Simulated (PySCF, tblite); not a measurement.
# C42H22: electronic excitations, NMR shifts, part 2 of 2

tblite 0.8.0 and PySCF 2.14.0. Atoms count from 0. Earlier steps stand in the parts before.

## Step 4: NMR shifts: GIAO PBE/pcSseg-1

The job: settings as JSON, then the geometry in Å.

```
{"job": {"kind": "nmr", "basis": "pcSseg-1", "pop": false, "xc": "PBE"}, "charge": 0, "multiplicity": 1}
C     -0.272565    -0.664880     2.732037
C     -0.967106     0.451936     2.259263
C     -1.719596     0.368511     1.116283
C     -1.793755    -0.829644     0.384804
C     -1.223435    -1.991825     0.954669
C     -0.429200    -1.874260     2.108338
C     -1.508437    -3.258806     0.377571
C     -2.396742    -3.364705    -0.640666
C     -2.914239    -2.208119    -1.284156
C     -3.851505    -2.317677    -2.339683
C     -4.353379    -1.202678    -2.934299
C     -3.797592     0.070536    -2.658964
C     -4.287106     1.239053    -3.296938
C     -3.748527     2.456120    -3.027077
C     -2.565064     2.562355    -2.253275
C     -1.947821     3.808013    -2.005878
C     -0.849299     3.894088    -1.203478
C     -0.174567     2.732898    -0.763069
C      0.946589     2.774836     0.151117
C      1.365839     3.961548     0.753478
C      2.339369     3.951743     1.730456
C      2.924285     2.765937     2.132381
C      2.563868     1.555174     1.546246
C      3.195522     0.300220     1.919374
C      4.071863     0.187811     2.994054
C      4.696337    -1.014231     3.296468
C      4.465102    -2.135498     2.533520
C      3.583827    -2.077902     1.448722
C      3.323910    -3.221549     0.642912
C      2.460595    -3.164779    -0.399124
C      1.762200    -1.966264    -0.702183
C      0.849569    -1.884305    -1.768167
C      0.089052    -0.764541    -1.956080
C      0.215073     0.345508    -1.101326
C     -0.654389     1.489249    -1.194762
C     -1.977011     1.396097    -1.723056
C     -2.738211     0.178833    -1.734650
C     -2.474748    -0.936007    -0.876874
C      1.257456     0.363008    -0.164247
C      1.574526     1.564195     0.535742
C      1.994323    -0.818544     0.082545
C      2.932038    -0.857260     1.147229
H      0.354515    -0.575778     3.606906
H     -0.906898     1.384861     2.800215
H     -2.279703     1.228255     0.781959
H      0.044757    -2.761193     2.504918
H     -1.052281    -4.137154     0.811793
H     -2.702661    -4.332596    -1.012621
H     -4.196676    -3.301663    -2.623153
H     -5.147877    -1.273264    -3.663391
H     -5.131295     1.141503    -3.964701
H     -4.180583     3.359225    -3.434054
H     -2.391551     4.699750    -2.424997
H     -0.461200     4.868039    -0.953658
H      0.921789     4.903977     0.476854
H      2.644433     4.879862     2.191495
H      3.681888     2.798118     2.898544
H      4.277241     1.039089     3.624008
H      5.374276    -1.060356     4.136814
H      4.954358    -3.069801     2.768558
H      3.837912    -4.140980     0.885357
H      2.276535    -4.033936    -1.014538
H      0.740349    -2.732179    -2.428628
H     -0.608942    -0.722265    -2.778848
```

Level: GIAO PBE/pcSseg-1 NMR shielding, non-relativistic, gas phase.

What it wrote:

```text
start: PBE on a coarse grid of 54328 points
cycle   1  E = -1610.9706765368  dE =  7.830e+00  |g| = 1.021e+00  |ddm| = 1.287e+01
cycle   2  E = -1610.8089311438  dE =  1.617e-01  |g| = 1.289e+00  |ddm| = 5.496e+00
cycle   3  E = -1611.2495991311  dE = -4.407e-01  |g| = 3.014e-01  |ddm| = 3.759e+00
cycle   4  E = -1611.2690588369  dE = -1.946e-02  |g| = 1.542e-01  |ddm| = 9.235e-01
cycle   5  E = -1611.2753195356  dE = -6.261e-03  |g| = 5.280e-02  |ddm| = 3.074e-01
cycle   6  E = -1611.2760313085  dE = -7.118e-04  |g| = 1.870e-02  |ddm| = 1.102e-01
cycle   7  E = -1611.2760842368  dE = -5.293e-05  |g| = 1.244e-02  |ddm| = 4.234e-02
cycle   8  E = -1611.2761240105  dE = -3.977e-05  |g| = 4.537e-03  |ddm| = 2.517e-02
final grid: 501643 points
cycle   9  E = -1611.6157917475  dE = -5.991e-04  |g| = 2.790e-02  |ddm| = 7.477e-01
cycle  10  E = -1611.6146893908  dE =  1.102e-03  |g| = 6.679e-02  |ddm| = 2.347e-01
cycle  11  E = -1611.6158285887  dE = -1.139e-03  |g| = 2.570e-02  |ddm| = 1.722e-01
cycle  12  E = -1611.6160147515  dE = -1.862e-04  |g| = 3.815e-03  |ddm| = 4.468e-02
cycle  13  E = -1611.6160159684  dE = -1.217e-06  |g| = 2.059e-03  |ddm| = 8.912e-03
cycle  14  E = -1611.6160186470  dE = -2.679e-06  |g| = 5.576e-04  |ddm| = 4.025e-03
cycle  15  E = -1611.6160196336  dE = -9.865e-07  |g| = 1.737e-04  |ddm| = 1.407e-03
cycle  16  E = -1611.6160193370  dE =  2.966e-07  |g| = 1.020e-04  |ddm| = 1.073e-03
cycle  17  E = -1611.6160171169  dE =  2.220e-06  |g| = 3.131e-05  |ddm| = 6.504e-04
converged SCF energy = -1611.6160171169

GIAO shielding tensors (ppm)
atom      isotropic    diamagn.    paramagn.     s11        s22        s33       span
  0 C       55.063     255.503    -200.440    -52.679     37.963    179.905    232.583
  1 C       54.104     254.125    -200.022    -55.662     38.534    179.439    235.101
  2 C       55.768     247.113    -191.345    -44.787     36.079    176.011    220.799
  3 C       52.767     253.832    -201.065    -29.381     -3.303    190.984    220.366
  4 C       50.294     254.305    -204.011    -26.075    -16.599    193.556    219.631
  5 C       53.040     250.800    -197.760    -45.759     40.087    164.793    210.552
  6 C       49.789     248.350    -198.561    -46.537     41.549    154.355    200.892
  7 C       53.362     252.503    -199.140    -39.684     48.541    151.230    190.914
  8 C       49.891     252.347    -202.457    -24.666     -7.745    182.083    206.749
  9 C       51.219     245.673    -194.453    -41.479     45.645    149.492    190.971
 10 C       51.728     247.494    -195.766    -40.894     46.639    149.439    190.332
 11 C       49.365     252.235    -202.870    -22.502    -10.710    181.308    203.810
 12 C       51.537     248.256    -196.719    -41.824     45.981    150.453    192.277
 13 C       52.448     245.991    -193.542    -40.691     46.467    151.568    192.259
 14 C       49.496     254.183    -204.687    -20.682    -12.385    181.556    202.238
 15 C       51.327     251.206    -199.879    -41.499     46.231    149.249    190.748
 16 C       58.630     244.969    -186.339    -38.742     46.717    167.915    206.657
 17 C       50.843     249.633    -198.789    -28.973      9.074    172.430    201.403
 18 C       50.589     248.168    -197.579    -31.199      8.696    174.271    205.470
 19 C       58.910     246.413    -187.503    -38.898     42.592    173.036    211.933
 20 C       53.120     256.429    -203.309    -52.217     41.953    169.624    221.841
 21 C       58.053     242.052    -183.999    -39.346     41.951    171.555    210.901
 22 C       50.087     247.344    -197.257    -32.960     10.493    172.728    205.688
 23 C       50.361     250.188    -199.827    -33.633     10.117    174.600    208.233
 24 C       59.464     236.235    -176.771    -37.288     43.610    172.068    209.355
 25 C       53.551     253.969    -200.419    -52.040     41.462    171.229    223.269
 26 C       52.511     242.774    -190.262    -40.506     42.464    155.576    196.082
 27 C       49.126     250.646    -201.520    -27.791     -8.697    183.867    211.658
 28 C       51.555     255.430    -203.875    -41.628     47.441    148.851    190.480
 29 C       50.766     248.465    -197.699    -44.654     45.714    151.237    195.891
 30 C       52.399     256.263    -203.864    -19.244    -11.275    187.716    206.961
 31 C       55.905     255.340    -199.435    -38.903     44.824    161.793    200.697
 32 C       55.769     246.975    -191.207    -40.597     34.775    173.128    213.725
 33 C       53.638     257.565    -203.927    -22.924     -1.037    184.874    207.798
 34 C       51.587     256.775    -205.188    -16.575     -3.009    174.344    190.919
 35 C       55.891     252.069    -196.178    -12.604      0.975    179.302    191.905
 36 C       55.723     253.386    -197.663    -13.342     -0.637    181.148    194.490
 37 C       53.359     251.430    -198.071    -16.125     -3.495    179.697    195.823
 38 C       59.738     249.289    -189.551    -15.658      1.455    193.417    209.075
 39 C       55.969     248.886    -192.917    -14.928     -4.025    186.859    201.787
 40 C       58.841     245.981    -187.140    -12.975     -4.258    193.757    206.732
 41 C       55.950     247.939    -191.989    -14.312     -9.758    191.919    206.230
 42 H       26.149      33.041      -6.893     23.749     25.701     28.997      5.248
 43 H       26.177      33.506      -7.330     22.415     26.302     29.813      7.398
 44 H       24.192      35.270     -11.078     19.962     24.064     28.549      8.586
 45 H       25.795      34.826      -9.031     21.751     26.402     29.233      7.482
 46 H       24.554      32.951      -8.396     19.679     24.639     29.345      9.666
 47 H       23.965      32.771      -8.806     17.807     26.124     27.964     10.157
 48 H       23.653      30.082      -6.429     17.932     25.109     27.918      9.986
 49 H       23.510      30.060      -6.550     17.665     25.386     27.477      9.812
 50 H       23.399      29.882      -6.483     17.553     25.111     27.532      9.979
 51 H       23.389      30.381      -6.993     17.558     25.032     27.576     10.017
 52 H       23.275      32.414      -9.139     17.176     25.069     27.580     10.404
 53 H       22.565      37.202     -14.637     14.553     24.385     28.756     14.202
 54 H       22.481      37.982     -15.502     14.166     24.081     29.194     15.028
 55 H       23.190      27.765      -4.575     17.207     25.487     26.875      9.668
 56 H       22.302      37.606     -15.304     13.868     24.178     28.860     14.992
 57 H       22.269      38.286     -16.017     13.962     23.873     28.972     15.010
 58 H       23.216      25.563      -2.347     17.516     25.407     26.724      9.208
 59 H       23.239      30.280      -7.041     17.348     24.537     27.833     10.485
 60 H       23.385      32.189      -8.803     17.422     25.112     27.622     10.199
 61 H       23.612      33.337      -9.725     17.905     24.222     28.708     10.803
 62 H       24.435      35.227     -10.792     19.057     24.881     29.366     10.309
 63 H       24.011      36.911     -12.900     19.825     22.955     29.252      9.427
```

Run time: 77 s. Hardware: 4 threads of Arm Neoverse V1, shared host; peak memory 2.6 GiB.

The references, computed at this level on geometries of the same kind, shield at (ppm): ¹H TMS 31.64, ¹³C TMS 182.6. Their shielding less the atom's gives the shift. The references are single molecules in the gas phase.

```csv
atoms,environment,σ (ppm),δ (ppm)
C27,ring-fusion aromatic carbon,49.1,133.5
C11,ring-fusion aromatic carbon,49.4,133.3
C14,ring-fusion aromatic carbon,49.5,133.1
C6,aromatic CH,49.8,132.8
C8,ring-fusion aromatic carbon,49.9,132.7
C22,ring-fusion aromatic carbon,50.1,132.5
C4,ring-fusion aromatic carbon,50.3,132.3
C23,ring-fusion aromatic carbon,50.4,132.3
C18,ring-fusion aromatic carbon,50.6,132.0
C29,aromatic CH,50.8,131.9
C17,ring-fusion aromatic carbon,50.8,131.8
C9,aromatic CH,51.2,131.4
C15,aromatic CH,51.3,131.3
C12,aromatic CH,51.5,131.1
C28,aromatic CH,51.6,131.1
C34,ring-fusion aromatic carbon,51.6,131.0
C10,aromatic CH,51.7,130.9
C30,ring-fusion aromatic carbon,52.4,130.2
C13,aromatic CH,52.4,130.2
C26,aromatic CH,52.5,130.1
C3,ring-fusion aromatic carbon,52.8,129.9
C5,aromatic CH,53.0,129.6
C20,aromatic CH,53.1,129.5
C37,ring-fusion aromatic carbon,53.4,129.3
C7,aromatic CH,53.4,129.3
C25,aromatic CH,53.6,129.1
C33,ring-fusion aromatic carbon,53.6,129.0
C1,aromatic CH,54.1,128.5
C0,aromatic CH,55.1,127.6
C36,ring-fusion aromatic carbon,55.7,126.9
C2,aromatic CH,55.8,126.9
C32,aromatic CH,55.8,126.9
C35,ring-fusion aromatic carbon,55.9,126.7
C31,aromatic CH,55.9,126.7
C41,ring-fusion aromatic carbon,55.9,126.7
C39,ring-fusion aromatic carbon,56.0,126.7
C21,aromatic CH,58.1,124.6
C16,aromatic CH,58.6,124.0
C40,ring-fusion aromatic carbon,58.8,123.8
C19,aromatic CH,58.9,123.7
```

Ring of atoms C0, C1, C2, C3, C4, C5: NICS(0) -11.1, NICS(1) -14.3, NICS(1)zz -38.2 ppm (means of both faces).

The two faces differ (NICS(1)zz -35.5 and -40.9 ppm).

Ring of atoms C3, C4, C6, C7, C8, C37: NICS(0) -7.0, NICS(1) -10.7, NICS(1)zz -25.2 ppm (means of both faces).

Ring of atoms C8, C9, C10, C11, C36, C37: NICS(0) -4.8, NICS(1) -8.3, NICS(1)zz -18.8 ppm (means of both faces).

## Step 5: Results

What follows sums up all 2 parts.

```
                             quantity                                                                                                          value
    lowest singlet (BHandHLYP/6-31G*)                                                                                    3.36 eV (369 nm), f = 0.163
                       lowest triplet                                                                                                        2.33 eV
¹³C shifts against TMS (PBE/pcSseg-1)  133.5, 133.3, 133.1, 132.8, 132.7, 132.5, 132.3, 132.3, 132.0, 131.9, 131.8, 131.4, 131.3, 131.1 ppm and more
 ¹H shifts against TMS (PBE/pcSseg-1)                9.37, 9.34, 9.16, 9.08, 8.45, 8.42, 8.40, 8.36, 8.25, 8.25, 8.24, 8.13, 8.03, 7.99 ppm and more
```

What this shows: The lowest singlet, at 3.36 eV, is HOMO→LUMO 0.79 and is bright. The lowest triplet lies 1.03 eV below the lowest singlet (triplets in Tamm-Dancoff, singlets in full TDDFT). NICS(1)zz of -38 ppm above the planar ring from C0 marks a diatropic (aromatic) ring current.
